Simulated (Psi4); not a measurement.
# C2H6Zn (dimethylzinc): B2PLYP/pcseg-0 (density fitting, density fitting for correlation, sweep point 1)

What is the vertical singlet–triplet gap of C2H6Zn (dimethylzinc) at B2PLYP/pcseg-0 (density fitting, density fitting for correlation, sweep point 1)? 

The results are computed with Psi4 1.11.

## Step 1: The structure to begin with

C2H6Zn has 9 atoms, charge 0, and is taken as a singlet. As SMILES, `[CH3][Zn][CH3]`. The shape is that of a PBE0-D4/def2-TZVP optimisation.

Bond lengths: C1–Zn2 1.943 Å, Zn2–C3 1.943 Å, C1–H4 1.093 Å, C1–H5 1.093 Å, C1–H6 1.093 Å, C3–H7 1.093 Å, C3–H8 1.093 Å, C3–H9 1.093 Å. Some angles: C1–Zn2–C3 180.0°, Zn2–C1–H4 111.1°, Zn2–C1–H5 111.1°, Zn2–C1–H6 111.1°, Zn2–C3–H7 111.1°, Zn2–C3–H8 111.1°, Zn2–C3–H9 111.1°, H4–C1–H5 107.8°, H4–C1–H6 107.8°, H5–C1–H6 107.8°.

## Step 2: A single-point energy at B2PLYP/pcseg-0 (density fitting, density fitting for correlation, sweep point 1)

Input file input.dat:

```
memory 1.6 GB

molecule mol {
  0 1
  C     -0.934300     1.300600    -1.087000
  Zn     0.010100    -0.005000    -0.002000
  C      0.954000    -1.310800     1.083200
  H     -1.806900     0.853700    -1.571000
  H     -0.287700     1.703200    -1.871400
  H     -1.283400     2.139700    -0.479300
  H      0.467300    -2.288700     1.035600
  H      1.985500    -1.434900     0.742600
  H      0.983900    -1.004000     2.132200
  symmetry c1
}

set {
  basis pcseg-0
  puream true
  scf_type df
  dft_radial_points 99
  dft_spherical_points 590
  num_frozen_docc 7
}

e = energy("b2plyp")
print_variables()
```

On the command line:

```
$ psi4 input.dat output.dat -n 1
```

output.dat:

```text
[...]
  Running in c1 symmetry.
[...]
  Nuclear repulsion =  164.854528603375968
[...]
  Multiplicity = 1
[...]
  Nalpha       = 24
  Nbeta        = 24
[...]
    Number of basis functions: 54
[...]
   @DF-RKS iter   1: -1852.74439908705313   -2.67324e+00   4.85419e-02 DIIS/ADIIS
[...]
   @DF-RKS iter   9: -1854.42789095449143   -5.18598e-08   5.34034e-07 DIIS
[...]
    Orbital Energies [Eh]
    ---------------------
    Doubly Occupied:
       1A   -349.943645     2A    -42.827343     3A    -38.136739
       4A    -38.136739     5A    -38.135369     6A    -10.575552
       7A    -10.575476     8A     -5.078242     9A     -3.218833
      10A     -3.201988    11A     -3.201987    12A     -0.768052
      13A     -0.754567    14A     -0.610539    15A     -0.610538
      16A     -0.609486    17A     -0.609486    18A     -0.600429
      19A     -0.441765    20A     -0.441751    21A     -0.432474
      22A     -0.432460    23A     -0.361655    24A     -0.293141
[...]
  @DF-RKS Final Energy: -1854.42789095449143
   => Energetics <=
    Nuclear Repulsion Energy =            164.8545286033759680
    One-Electron Energy =               -2910.2250078471652159
    Two-Electron Energy =                 930.9783547928174130
    DFT Exchange-Correlation Energy =     -40.0357665035194543
    Empirical Dispersion Energy =           0.0000000000000000
    VV10 Nonlocal Energy =                  0.0000000000000000
    Total Energy =                      -1854.4278909544914313
[...]
 Multipole Moments:
 ------------------------------------------------------------------------------------
     Multipole            Electronic (a.u.)      Nuclear  (a.u.)        Total (a.u.)
 ------------------------------------------------------------------------------------
 L = 1.  Multiply by 2.5417464519 to convert [e a0] to [Debye]
 Dipole X            :          0.0018243           -0.0016201            0.0002042
 Dipole Y            :          0.0009454           -0.0008681            0.0000772
 Dipole Z            :         -0.0006881            0.0005930           -0.0000951
 Magnitude           :                                                    0.0002381
[...]
```

Run time: 11 s. Hardware: 1 thread of Intel Xeon Platinum 8259CL at 2.50GHz (Skylake/Cascade Lake), shared host; peak memory 0.8 GiB.

## Step 3: The triplet

Input file input.inp:

```
memory 1600 mb

molecule molecule1 {
  0 3
  C     -0.934300     1.300600    -1.087000
  Zn     0.010100    -0.005000    -0.002000
  C      0.954000    -1.310800     1.083200
  H     -1.806900     0.853700    -1.571000
  H     -0.287700     1.703200    -1.871400
  H     -1.283400     2.139700    -0.479300
  H      0.467300    -2.288700     1.035600
  H      1.985500    -1.434900     0.742600
  H      0.983900    -1.004000     2.132200
  symmetry c1
}

set {
  basis pcseg-0
  reference uks
  puream true
  scf_type df
  dft_radial_points 99
  dft_spherical_points 590
  num_frozen_docc 7
  maxiter 100
}

E = energy("b2plyp")
print_variables()
```

On the command line:

```
$ psi4 -n 1 input.inp input.out
```

input.out:

```text
[...]
  Running in c1 symmetry.
[...]
  Nuclear repulsion =  164.854528603375968
[...]
  Multiplicity = 3
[...]
  Nalpha       = 25
  Nbeta        = 23
[...]
    Number of basis functions: 54
[...]
   @DF-UKS iter   1: -1852.47736118927037   -2.40620e+00   4.87985e-02 ADIIS/DIIS
[...]
   @DF-UKS iter  11: -1854.21687902608892   -4.20073e-09   7.46092e-07 DIIS
[...]
   @S^2 Observed:                2.013203621E+00
[...]
    Orbital Energies [Eh]
    ---------------------
    Alpha Occupied:
       1A   -349.956454     2A    -42.840379     3A    -38.150489
       4A    -38.148470     5A    -38.148470     6A    -10.637297
       7A    -10.637215     8A     -5.101536     9A     -3.250991
      10A     -3.222160    11A     -3.222159    12A     -0.839636
      13A     -0.824911    14A     -0.654463    15A     -0.637072
      16A     -0.637072    17A     -0.627122    18A     -0.627122
      19A     -0.493665    20A     -0.493651    21A     -0.483044
      22A     -0.483030    23A     -0.425206    24A     -0.393930
      25A     -0.082598
    Alpha Virtual:
[...]
  @DF-UKS Final Energy: -1854.21687902608892
   => Energetics <=
    Nuclear Repulsion Energy =            164.8545286033759680
    One-Electron Energy =               -2908.6112839842580797
    Two-Electron Energy =                 929.5401481910955681
    DFT Exchange-Correlation Energy =     -40.0002718363023888
    Empirical Dispersion Energy =           0.0000000000000000
    VV10 Nonlocal Energy =                  0.0000000000000000
    Total Energy =                      -1854.2168790260889182
[...]
 Multipole Moments:
 ------------------------------------------------------------------------------------
     Multipole            Electronic (a.u.)      Nuclear  (a.u.)        Total (a.u.)
 ------------------------------------------------------------------------------------
 L = 1.  Multiply by 2.5417464519 to convert [e a0] to [Debye]
 Dipole X            :          0.0013329           -0.0016201           -0.0002873
 Dipole Y            :          0.0008275           -0.0008681           -0.0000406
 Dipole Z            :         -0.0005659            0.0005930            0.0000272
 Magnitude           :                                                    0.0002914
[...]
```

Run time: 20 s. Hardware: 1 thread of Intel Xeon Platinum 8259CL at 2.50GHz (Skylake/Cascade Lake), shared host; peak memory 0.8 GiB.

## Step 4: What came out

Level: B2PLYP/pcseg-0 (density fitting, density fitting for correlation, sweep point 1), 7 core orbitals frozen.

| quantity | value |
| --- | --- |
| singlet: total energy | -1854.58972 Eh |
| singlet: HOMO energy (SCF part's orbitals) | -7.98 eV |
| singlet: LUMO energy (SCF part's orbitals) | 1.52 eV |
| singlet: HOMO–LUMO gap (SCF part's orbitals) | 9.49 eV |
| triplet: total energy | -1854.37473 Eh |
| triplet: HOMO energy (SCF part's orbitals) (highest over α and β) | -2.25 eV |
| triplet: ⟨S²⟩ | 2.013 |
| vertical energy of the triplet above the singlet | 5.850 eV |

What this shows: At this shape the triplet lies 5.85 eV (135 kcal/mol) above the singlet.
